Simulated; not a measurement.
# InCuO3: the cost of one run

Program: an electronic-structure code. Level of theory: DFT PBE, scalar-relativistic, plane waves, PAW. These are calculated values, not measurements.

**1. Starting point**

Symmetry: P-6m2, No. 187, hexagonal system. Conventional cell: a = 3.376 Å, b = 3.376 Å, c = 8.023 Å, α = 90.00°, β = 90.00°, γ = 120.00°. In (site symmetry -6m2) is surrounded by 2 O at 2.29 Å. Cu (site symmetry -6m2) is surrounded by 5 O at 1.72 to 1.95 Å. O (site symmetry 3m) has 1 Cu at 1.72 Å and 1 In at 2.29 Å as nearest neighbours. O (site symmetry -6m2) has 3 Cu at 1.95 Å as nearest neighbours.

Coordinates:

```
In Cu O
1.0
     3.37590    0.00000    0.00000
    -1.68795    2.92361    0.00000
     0.00000    0.00000    8.02262
In Cu O
1 1 3
Direct
  0.33333 0.66667 0.00000
  0.33333 0.66667 0.50000
  0.33333 0.66667 0.71501
  0.33333 0.66667 0.28499
  0.66667 0.33333 0.50000
```

A structure generator made this guess: random cell by space group and Wyckoff sites (P-6m2, No. 187). Lengths come from tabulated atomic sizes and are only a guess.

**2. Probe: one point on a coarse mesh**

Input file input.yaml:

```yaml
crystal:
  lattice:
    - [3.37589652, 0.0, 0.0]
    - [-1.68794826, 2.92361215, 0.0]
    - [0.0, 0.0, 8.02262387]
  atoms:
    - { symbol: In, position: [0.33333333, 0.66666667, 0.0] }
    - { symbol: Cu, position: [0.33333333, 0.66666667, 0.5], spin: 1.0 }
    - { symbol: O, position: [0.33333333, 0.66666667, 0.71501192] }
    - { symbol: O, position: [0.33333333, 0.66666667, 0.28498808] }
    - { symbol: O, position: [0.66666667, 0.33333333, 0.5] }
basis:
  ecutwfc: 420
kpoints:
  mp_grid: { grid: [6, 6, 2] }
hamiltonian:
  xc: pbe
scf:
  occupations: { method: gaussian, width: 0.1 }
  lower_state_search: "off"
output:
  forces: true
  stress: true
  eigenvalues: true
  populations: true
magnetization:
  spin_polarized: true
```

Started as:

```console
$ dft run input.yaml --threads 1 --pin off --max-ram 2560MiB --backend cpu --events-out ev --progress --plain --runs-dir out
```

Q: Estimate wall time and peak memory on 1 thread of AMD EPYC 7R43 (Zen 3), shared host.

About 11 s, with a peak of 0.38 GiB.
